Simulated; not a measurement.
# Al2Si3N: what a guessed cell relaxes into, part 3 of 4

Aim: relax a trial structure of Al2Si3N and see where it ends.

DFT PBE, scalar-relativistic, plane waves, PAW. Earlier steps stand in the parts before.

### 5 Spin check on a coarse mesh

Input file input.yaml:

```yaml
crystal:
  lattice:
    - [4.799334086, 0.0, 0.0]
    - [-2.399667043, 4.1563452398, 0.0]
    - [0.0, 0.0, 4.7212619535]
  atoms:
    - { symbol: Al, position: [0.3333333333, 0.6666666667, 0.5] }
    - { symbol: Al, position: [0.6666666667, 0.3333333333, 0.5] }
    - { symbol: Si, position: [0.5, 0.0, 0.0] }
    - { symbol: Si, position: [0.0, 0.5, 0.0] }
    - { symbol: Si, position: [0.5, 0.5, 0.0] }
    - { symbol: "N", position: [0.0, 0.0, 0.0], spin: 1.0 }
basis:
  ecutwfc: 420
kpoints:
  mp_grid: { grid: [6, 6, 4] }
hamiltonian:
  xc: pbe
scf:
  occupations: { method: gaussian, width: 0.1 }
  lower_state_search: "off"
output:
  forces: true
  stress: true
  eigenvalues: true
  populations: true
magnetization:
  spin_polarized: true
```

Command:

```console
$ dft run input.yaml --threads 1 --pin off --max-ram 2560MiB --backend cpu --events-out ev --progress --plain --runs-dir out
```

Standard output, cut to the lines that bear on the results:

```text
[...]
SCF converged after 18 iterations
Magnetization: -0.0000 μB (11.5000 up, 11.5000 down)
Absolute magnetization: 0.0000 μB (∫|ρ↑−ρ↓|, with the PAW one-centre terms)
Spin contamination: 0.0000 ħ² per cell (⟨S²⟩ above its minimum at these occupations)
[...]
--- Löwdin populations: 6 sites ---
  site symbol       q [e]    m [muB]
     0     Al      2.8362    -0.0000
     1     Al      2.8362    -0.0000
     2     Si      3.6978    -0.0000
     3     Si      3.6978    -0.0000
     4     Si      3.6978    -0.0000
     5      N      5.7489    -0.0000
  spilling = 0.021096 (of n_electrons = 23.000000)
```

Wall time 10 s (1 thread of Arm Neoverse V1, shared host); peak memory 0.37 GiB.

Site by site:

```
atom  Löwdin electrons
 Al1              2.84
 Al2              2.84
 Si3              3.70
 Si4              3.70
 Si5              3.70
  N6              5.75
```

The Löwdin counts miss 0.48 of the 23 electrons, which the atomic orbitals do not span, so they are no charges.

The same cell is solved with trial moments on N. The largest site moment that stays is 0.00 μB and the cell's total 0.00 μB. The workflow keeps spin only above 0.25 μB on a site, so the next run goes without spin.

### 6 Final relaxation

The end of the coarse run is made exact in the group found at a tolerance of 0.06 Å and reduced to its primitive cell.

input.yaml, as its differences from that of step 5:

```diff
@@ -11,3 +11,3 @@
     - { symbol: Si, position: [0.5, 0.5, 0.0] }
-    - { symbol: "N", position: [0.0, 0.0, 0.0], spin: 1.0 }
+    - { symbol: "N", position: [0.0, 0.0, 0.0] }
 basis:
@@ -15,3 +15,3 @@
 kpoints:
-  mp_grid: { grid: [6, 6, 4] }
+  mp_grid: { grid: [12, 12, 8] }
 hamiltonian:
@@ -20,3 +20,2 @@
   occupations: { method: gaussian, width: 0.1 }
-  lower_state_search: "off"
 output:
@@ -25,4 +24,6 @@
   eigenvalues: true
-  populations: true
-magnetization:
-  spin_polarized: true
+relax:
+  adjacent_minimum: "off"
+  f_tol: 0.01
+  max_steps: 80
+  cell: { stress_tol: 0.05 }
```

Command:

```console
$ dft run input.yaml --threads 1 --pin off --max-ram 2560MiB --backend cpu --events-out ev --progress --plain --runs-dir out
```

Standard output:

```text
Warning: RAYON_NUM_THREADS=1 ignored (pool sized by the plan → 1); use --threads N
[... 10 set-up lines as earlier in the session ...]
Crystal: 6 atoms, lattice volume = 94.178 Å³
Basis set: ecut = 420 eV, 1803 PW (Γ), exchange–correlation on 72×72×64 points (8 copies of the dense FFT grid, shifted against one another)
Bands: 18, of which v1, the nominal top of the filled ones, is band 12 counted from 1 (11 counted from 0)
[... 1 set-up line as earlier in the session ...]
Space group: P6/mmm (ITA 191), of the structure as read, at distance tolerance 4.5e-5 Å
k-points: 95 of 1152
[... 10 set-up lines as earlier in the session ...]
SCF iter   1: F=—  HF=-3361.811759 eV  |F-HF|=—  |Δ(HF+E_count)|=         —  Δρ=6.06e-3  dr2=3.18e-2  ethr=1.77e-3  ⟨swp⟩=7.1  Hψ=10978  notcnv=0
preconditioner: auto → Kerker (q_TF=auto, 2.157 Å⁻¹)  [metal: Δε(μ)=0.043 eV  Ē_g=8.156 eV  σ=0.100 eV  W_gap=0.23  n_scr=20 (ndim 8)  ℏωp=18.4 eV  f_vac=0.000  D(μ)=2.06/eV (n_scr^D=8)]
SCF iter   2: F=—  HF=-3361.808324 eV  |F-HF|=—  |Δ(HF+E_count)|=   3.43e-3  Δρ=2.82e-3  dr2=9.21e-3  ethr=1.38e-4  ⟨swp⟩=1.0  Hψ=2470  notcnv=0
SCF iter   3: F=—  HF=-3361.806971 eV  |F-HF|=—  |Δ(HF+E_count)|=   1.35e-3  Δρ=4.89e-4  dr2=3.75e-4  ethr=4.01e-5  ⟨swp⟩=2.4  Hψ=2665  notcnv=0
SCF iter   4: F=—  HF=-3361.806973 eV  |F-HF|=—  |Δ(HF+E_count)|=   1.67e-6  Δρ=1.32e-4  dr2=2.36e-5  ethr=1.63e-6  ⟨swp⟩=2.9  Hψ=2647  notcnv=0
SCF iter   5: F=—  HF=-3361.807001 eV  |F-HF|=—  |Δ(HF+E_count)|=   2.85e-5  Δρ=3.34e-5  dr2=2.08e-6  ethr=1.03e-7  ⟨swp⟩=2.5  Hψ=2487  notcnv=0
SCF iter   6: F=—  HF=-3361.807002 eV  |F-HF|=—  |Δ(HF+E_count)|=   6.98e-7  Δρ=9.65e-6  dr2=1.91e-7  ethr=9.05e-9  ⟨swp⟩=2.2  Hψ=2409  notcnv=0
SCF iter   7: F=-3361.807002 eV  HF=-3361.807002 eV  |F-HF|=2.06e-8  |Δ(HF+E_count)|=   1.82e-7  Δρ=3.01e-6  dr2=1.84e-8  ethr=4.35e-10  ⟨swp⟩=9.1  Hψ=8568  notcnv=0
SCF 1 converged in 7 iterations: F = -3361.807002 eV  dr2 = 1.84e-8
relax step   1: F+E_penalty+E_count = -3361.80700237 eV  Δ(F+E_penalty+E_count) = +0.000e0 eV  max|allowed force component| = 1.773e-17 eV/Å  Δτ_max = 0.0000 Å  P = +0.356 GPa  Ω = 94.178 Å³  (7 SCF iters, dr2 threshold 1.00e-7 eV, accepted)
Crystal: 6 atoms, lattice volume = 93.613 Å³
[... 2 set-up lines as earlier in the session ...]
iter 1 solved again at ethr=6.32e-5 eV; its pass at ethr=3.10e-3 eV (dr2=1.45e-2 eV) is discarded
SCF iter   1: F=—  HF=-3361.836354 eV  |F-HF|=—  |Δ(HF+E_count)|=         —  Δρ=3.07e-3  dr2=1.33e-2  ethr=6.32e-5  ⟨swp⟩=1.0  Hψ=11242  notcnv=0
preconditioner: auto → Kerker (q_TF=auto, 2.159 Å⁻¹)  [metal: Δε(μ)=0.016 eV  Ē_g=8.173 eV  σ=0.100 eV  W_gap=0.09  n_scr=20 (ndim 8)  ℏωp=18.4 eV  f_vac=0.000  D(μ)=2.51/eV (n_scr^D=20)]
SCF iter   2: F=—  HF=-3361.834719 eV  |F-HF|=—  |Δ(HF+E_count)|=   1.64e-3  Δρ=1.47e-3  dr2=3.37e-3  ethr=5.78e-5  ⟨swp⟩=1.0  Hψ=1710  notcnv=0
SCF iter   3: F=—  HF=-3361.834056 eV  |F-HF|=—  |Δ(HF+E_count)|=   6.63e-4  Δρ=1.86e-4  dr2=5.90e-5  ethr=1.46e-5  ⟨swp⟩=1.3  Hψ=1800  notcnv=0
SCF iter   4: F=—  HF=-3361.834094 eV  |F-HF|=—  |Δ(HF+E_count)|=   3.85e-5  Δρ=4.23e-5  dr2=2.54e-6  ethr=2.56e-7  ⟨swp⟩=2.4  Hψ=2668  notcnv=0
iter 5 did not close the SCF: its close was put off for the readings that it lacked (scf_convergence_deferred on its scf_iter line)
SCF iter   5: F=-3361.834094 eV  HF=-3361.834094 eV  |F-HF|=3.97e-8  |Δ(HF+E_count)|=   2.16e-7  Δρ=1.15e-5  dr2=3.53e-7  ethr=1.10e-8  ⟨swp⟩=2.4  Hψ=2637  notcnv=0
SCF iter   6: F=-3361.834094 eV  HF=-3361.834094 eV  |F-HF|=2.45e-8  |Δ(HF+E_count)|=   3.53e-8  Δρ=3.63e-6  dr2=2.75e-8  ethr=1.53e-9  ⟨swp⟩=3.2  Hψ=6683  notcnv=0
the search or the solves at the SCF's close seem to have found levels that the self-consistency loop had missed (the run counts 1). By its estimate they hold under 1e-12 electrons; where the run keeps them, the occupations were computed again with them
SCF 2 converged in 6 iterations: F = -3361.834094 eV  dr2 = 2.75e-8
relax step   2: F+E_penalty+E_count = -3361.83409446 eV  Δ(F+E_penalty+E_count) = -2.709e-2 eV  max|allowed force component| = 1.773e-17 eV/Å  Δτ_max = 0.0000 Å  P = +0.429 GPa  Ω = 93.613 Å³  energy of the carried Pulay correction = +6.625e-4 eV  (6 SCF iters, dr2 threshold 6.00e-7 eV, accepted)
Crystal: 6 atoms, lattice volume = 93.868 Å³
Basis set: ecut = 420 eV, 1821 PW (Γ), exchange–correlation on 72×72×64 points (8 copies of the dense FFT grid, shifted against one another)
iter 1 solved again at ethr=6.38e-6 eV; its pass at ethr=3.10e-3 eV (dr2=1.47e-3 eV) is discarded
SCF iter   1: F=—  HF=-3361.837482 eV  |F-HF|=—  |Δ(HF+E_count)|=         —  Δρ=1.04e-3  dr2=1.20e-3  ethr=6.38e-6  ⟨swp⟩=2.1  Hψ=11134  notcnv=0
preconditioner: auto → Kerker (q_TF=auto, 2.158 Å⁻¹)  [metal: Δε(μ)=0.017 eV  Ē_g=8.152 eV  σ=0.100 eV  W_gap=0.10  n_scr=20 (ndim 8)  ℏωp=18.4 eV  f_vac=0.000  D(μ)=2.60/eV (n_scr^D=20)]
SCF iter   2: F=—  HF=-3361.837318 eV  |F-HF|=—  |Δ(HF+E_count)|=   1.64e-4  Δρ=5.26e-4  dr2=3.19e-4  ethr=5.22e-6  ⟨swp⟩=1.0  Hψ=1710  notcnv=0
SCF iter   3: F=—  HF=-3361.837312 eV  |F-HF|=—  |Δ(HF+E_count)|=   6.16e-6  Δρ=6.83e-5  dr2=5.89e-6  ethr=1.39e-6  ⟨swp⟩=2.4  Hψ=2461  notcnv=0
iter 4 did not close the SCF: its close was put off for the readings that it lacked (scf_convergence_deferred on its scf_iter line)
SCF iter   4: F=-3361.837313 eV  HF=-3361.837313 eV  |F-HF|=1.59e-7  |Δ(HF+E_count)|=   7.93e-7  Δρ=2.12e-5  dr2=5.95e-7  ethr=2.56e-8  ⟨swp⟩=2.4  Hψ=2684  notcnv=0
iter 5 did not close the SCF: its close was put off for the readings that it lacked (scf_convergence_deferred on its scf_iter line)
SCF iter   5: F=-3361.837313 eV  HF=-3361.837313 eV  |F-HF|=1.33e-8  |Δ(HF+E_count)|=   2.84e-7  Δρ=8.06e-6  dr2=1.18e-7  ethr=2.59e-9  ⟨swp⟩=2.0  Hψ=2764  notcnv=0
SCF iter   6: F=-3361.837313 eV  HF=-3361.837313 eV  |F-HF|=2.41e-9  |Δ(HF+E_count)|=   3.69e-8  Δρ=1.69e-6  dr2=7.62e-9  ethr=5.12e-10  ⟨swp⟩=2.2  Hψ=5703  notcnv=0
SCF 3 converged in 6 iterations: F = -3361.837313 eV  dr2 = 7.62e-9
relax step   3: F+E_penalty+E_count = -3361.83731312 eV  Δ(F+E_penalty+E_count) = -3.219e-3 eV  max|allowed force component| = 1.850e-17 eV/Å  Δτ_max = 0.0000 Å  P = +0.027 GPa  Ω = 93.868 Å³  energy of the carried Pulay correction = +5.433e-4 eV  (6 SCF iters, dr2 threshold 6.00e-7 eV, accepted)
Crystal: 6 atoms, lattice volume = 93.881 Å³
iter 1 solved again at ethr=4.22e-8 eV; its pass at ethr=3.10e-3 eV (dr2=9.71e-6 eV) is discarded
SCF iter   1: F=—  HF=-3361.837276 eV  |F-HF|=—  |Δ(HF+E_count)|=         —  Δρ=8.48e-5  dr2=8.47e-6  ethr=4.22e-8  ⟨swp⟩=2.1  Hψ=10822  notcnv=0
preconditioner: auto → Kerker (q_TF=auto, 2.158 Å⁻¹)  [metal: Δε(μ)=0.013 eV  Ē_g=8.152 eV  σ=0.100 eV  W_gap=0.07  n_scr=20 (ndim 8)  ℏωp=18.4 eV  f_vac=0.000  D(μ)=2.59/eV (n_scr^D=20)]
SCF iter   2: F=—  HF=-3361.837327 eV  |F-HF|=—  |Δ(HF+E_count)|=   5.09e-5  Δρ=4.19e-5  dr2=2.14e-6  ethr=3.68e-8  ⟨swp⟩=1.0  Hψ=1710  notcnv=0
SCF iter   3: F=—  HF=-3361.837326 eV  |F-HF|=—  |Δ(HF+E_count)|=   3.48e-7  Δρ=5.47e-6  dr2=3.67e-8  ethr=9.32e-9  ⟨swp⟩=2.3  Hψ=2370  notcnv=0
iter 4 did not close the SCF: its close was put off for the readings that it lacked (scf_convergence_deferred on its scf_iter line)
SCF iter   4: F=-3361.837326 eV  HF=-3361.837326 eV  |F-HF|=2.19e-9  |Δ(HF+E_count)|=   8.53e-9  Δρ=1.50e-6  dr2=3.78e-9  ethr=1.59e-10  ⟨swp⟩=2.5  Hψ=2716  notcnv=0
iter 5 did not close the SCF: its close was put off for the readings that it lacked (scf_convergence_deferred on its scf_iter line)
SCF iter   5: F=-3361.837326 eV  HF=-3361.837326 eV  |F-HF|=3.27e-10  |Δ(HF+E_count)|=   2.52e-9  Δρ=5.43e-7  dr2=7.80e-10  ethr=1.64e-11  ⟨swp⟩=2.2  Hψ=2637  notcnv=0
SCF iter   6: F=-3361.837326 eV  HF=-3361.837326 eV  |F-HF|=5.46e-12  |Δ(HF+E_count)|=  5.43e-10  Δρ=1.53e-7  dr2=4.91e-11  ethr=3.39e-12  ⟨swp⟩=1.9  Hψ=5353  notcnv=0
SCF 4 converged in 6 iterations: F = -3361.837326 eV  dr2 = 4.91e-11
relax step   4: F+E_penalty+E_count = -3361.83732618 eV  Δ(F+E_penalty+E_count) = -1.306e-5 eV  max|allowed force component| = 4.433e-18 eV/Å  Δτ_max = 0.0000 Å  P = +0.002 GPa  Ω = 93.881 Å³  energy of the carried Pulay correction = +5.388e-4 eV  (6 SCF iters, dr2 threshold 1.03e-8 eV, accepted)
[... 1 set-up line as earlier in the session ...]
iter 1 solved again at ethr=2.20e-6 eV; its pass at ethr=3.10e-3 eV (dr2=5.06e-4 eV) is discarded
SCF iter   1: F=—  HF=-3361.837102 eV  |F-HF|=—  |Δ(HF+E_count)|=         —  Δρ=5.97e-5  dr2=3.07e-7  ethr=2.20e-6  ⟨swp⟩=2.9  Hψ=15061  notcnv=0
eigensolver tolerance schedule: the retry pair's looser diagonalisation over-reported the residual by 1645.35 of it (diagonalisation noise at an unbounded share of the residual, at the tolerance the schedule requests for it); recorded, not acted on — ethr = c·dr2/N_el stays at c = 1.0e-1
SCF iter   2: F=—  HF=-3361.837157 eV  |F-HF|=—  |Δ(HF+E_count)|=   5.51e-5  Δρ=3.12e-5  dr2=7.61e-8  ethr=1.34e-9  ⟨swp⟩=2.8  Hψ=3244  notcnv=0
SCF iter   3: F=—  HF=-3361.837158 eV  |F-HF|=—  |Δ(HF+E_count)|=   1.06e-6  Δρ=2.26e-6  dr2=2.15e-9  ethr=3.31e-10  ⟨swp⟩=2.0  Hψ=2800  notcnv=0
SCF iter   4: F=—  HF=-3361.837158 eV  |F-HF|=—  |Δ(HF+E_count)|=   4.23e-9  Δρ=6.89e-7  dr2=5.05e-10  ethr=9.33e-12  ⟨swp⟩=2.6  Hψ=2824  notcnv=0
iter 5 did not close the SCF: its close was put off for the readings that it lacked (scf_convergence_deferred on its scf_iter line)
SCF iter   5: F=-3361.837158 eV  HF=-3361.837158 eV  |F-HF|=6.82e-12  |Δ(HF+E_count)|=  8.96e-11  Δρ=1.03e-7  dr2=2.45e-11  ethr=2.20e-12  ⟨swp⟩=2.7  Hψ=2840  notcnv=0
SCF iter   6: F=-3361.837158 eV  HF=-3361.837158 eV  |F-HF|=1.36e-12  |Δ(HF+E_count)|=  1.32e-11  Δρ=3.94e-8  dr2=4.00e-12  ethr=1.00e-12  ⟨swp⟩=3.3  Hψ=6095  notcnv=0
SCF 5 converged in 6 iterations: F = -3361.837158 eV  dr2 = 4.00e-12
relax step   5: F+E_penalty+E_count = -3361.83715764 eV  Δ(F+E_penalty+E_count) = +1.685e-4 eV  max|allowed force component| = 9.252e-18 eV/Å  Δτ_max = 0.0000 Å  P = -0.001 GPa  Ω = 93.881 Å³  stress off target by 3.98e-2 GPa  SCF on the basis re-selected at this cell (its energy is not comparable with the rows above)  (6 SCF iters)
basis re-selected at this cell: Δ(F+E_penalty+E_count) = +1.685e-4 eV, ΔP = -0.003 GPa vs the last step (what re-selecting the basis moved, of the pressure what is left beyond the Pulay correction that the steps carried, after the strain that the cell walked since its last selection, with what the two solves' SCF thresholds leave and, on support functions, any second-order correction that the steps lacked; it is no measure of the basis error at this ecutwfc). This SCF's stress stands 3.98e-2 GPa from its target on what of the cell is left free (relax.cell.stress_tol is 5.00e-2 GPa) and its largest allowed force component is 9.25e-18 eV/Å (relax.f_tol is 1.00e-2 eV/Å): within both
SCF converged after 6 iterations
Free energy (F): -3361.837158 eV
Harris-Foulkes:  -3361.837158 eV  (|F-HF|=1.36e-12)
Internal energy: -3361.824224 eV  (E = F + TS)
E sigma→0 (E₀):  -3361.830691 eV
Entropy (-TS):   -0.012934 eV (-2.156 meV/atom)
Fermi energy:    7.652968 eV
--- Per-component energies (eV) ---
  E_band       = 47.495307
  E_kinetic    = 293.029936
  E_local      = -340.411301  (includes V_loc(G=0)·N_el)
  E_nonlocal   = 143.719781
  E_hartree    = 128.525461
  E_xc         = -305.584942
  E_vxc        = -275.074842  (∫ρ·V_xc dr)
  E_paw        = -2597.361108  (= ΣΔE_a)
  E_vpaw       = -30.819307  (= ΣTr[D̂ρ^β])
  E_aug_tail   = 0.000097  (compensation charges beyond the density's cutoff)
  E_ewald      = -683.742148
  E_smearing   = -0.012934  (= −TS)
  E_closure    = 0.000000  (closes the sum)
  Σ components = -3361.837158   (vs F -3361.837158, Δ=0.00e0)
--- Forces (eV/Å), atoms counted from 1 ---
  atom   1  Al    -0.00000000     0.00000000    -0.00000000
  atom   2  Al     0.00000000    -0.00000000     0.00000000
  atom   3  Si    -0.00000000     0.00000000     0.00000000
  atom   4  Si     0.00000000     0.00000000     0.00000000
  atom   5  Si    -0.00000000     0.00000000     0.00000000
  atom   6  N     -0.00000000     0.00000000     0.00000000
  max |Σ_I F_I| component: 1.16e-18 eV/Å
--- Stress (GPa, compression-positive) ---
        0.018856       0.000000      -0.000000
        0.000000       0.018856      -0.000000
       -0.000000      -0.000000      -0.039823
  P = ⅓ Tr σ = -0.0007 GPa (-0.007 kbar)
--- Band table (eV; the first three rows and the last of 95) ---
  k-point 0: bands = ["-7.1213", "-3.0022", "0.4813", "1.8717", "2.0643", "2.0643", "2.3450", "2.3450", "3.2276", "7.3574", "8.4243", "8.6895", "8.6895", "9.8511", "9.8511", "10.2289", "10.2289", "10.6276"]
  k-point 1: bands = ["-7.0953", "-2.9622", "0.5227", "1.0153", "2.0836", "2.0836", "2.4208", "2.4208", "4.2890", "7.3294", "7.7672", "7.7672", "7.8146", "10.1338", "10.1338", "10.9640", "10.9640", "11.4709"]
  k-point 2: bands = ["-7.0307", "-2.8411", "-0.0549", "0.6285", "2.1312", "2.1312", "2.6320", "2.6320", "5.8988", "6.6551", "6.6551", "6.9226", "7.3597", "9.8480", "9.8480", "11.4770", "11.4770", "12.6543"]
  k-point 94: bands = ["-5.9928", "-3.1925", "-3.1925", "0.8016", "0.8016", "3.0921", "3.4856", "4.0338", "4.0338", "7.3334", "8.9530", "8.9530", "10.4794", "10.4794", "10.9473", "11.6855", "12.3068", "12.3068"]
--- Relaxed structure (4 steps of the walk, 4 accepted, 1 SCFs on fresh bases) ---
  F+E_penalty+E_count = -3361.83715764 eV   max|allowed force component| = 9.252e-18 eV/Å   (the final SCF, on the basis selected at the relaxed cell)
  cell:  # Å, volume = 93.8815 Å³
    - [4.845570625149985, 1.0835192498307746e-33, -4.063197186865404e-34]
    - [-2.4227853125749923, 4.19638725721153, -9.575555537579627e-19]
    - [-2.664733335082353e-34, -1.0877033411638962e-18, 4.616994592981757]
  atoms:
    - { symbol: Al, position: [0.3333333333333333, 0.6666666666666667, 0.5] }
    - { symbol: Al, position: [0.6666666666666667, 0.3333333333333333, 0.5] }
    - { symbol: Si, position: [0.5, 5.210912846271627e-35, -1.4164129881391931e-37] }
    - { symbol: Si, position: [5.551115123125783e-17, 0.5000000000000001, 0.0] }
    - { symbol: Si, position: [0.5, 0.5000000000000001, 0.0] }
    - { symbol: N, position: [1.6230888368253e-35, -9.067310137945054e-35, -1.4164129881391388e-37] }
```

Run time: 54 s. Hardware: 1 thread of Arm Neoverse V1, shared host; peak memory 0.44 GiB.

The steps of the relaxation:

| step | E - E(step 1) (eV/cell) | largest force component (eV/Å) | pressure (GPa) | volume (Å³) |
| --- | --- | --- | --- | --- |
| 1 | 0.0000 | 0.0000 | 0.36 | 94.18 |
| 2 | -0.0271 | 0.0000 | 0.43 | 93.61 |
| 3 | -0.0303 | 0.0000 | 0.03 | 93.87 |
| 4 | -0.0303 | 0.0000 | 0.00 | 93.88 |
| 5 | -0.0302 | 0.0000 | 0.00 | 93.88 |

Step 1 is the start. Step 5 repeats the geometry before it on a plane-wave basis chosen anew for that cell, so its energy need not be comparable with the rows above.

|  | before | after | change |
| --- | --- | --- | --- |
| a (Å) | 4.799 | 4.846 | +1.0 % |
| b (Å) | 4.799 | 4.846 | +1.0 % |
| c (Å) | 4.721 | 4.617 | -2.2 % |
| volume (Å³/atom) | 15.70 | 15.65 | -0.3 % |
| shortest distance (Å) | 2.400 | 2.423 | +1.0 % |
| space group (0.01 Å) | P6/mmm | P6/mmm | same |

The run keeps the 24 symmetry operations of the start, so it could not have lowered the symmetry.

(Continued in part 4 of 4.)
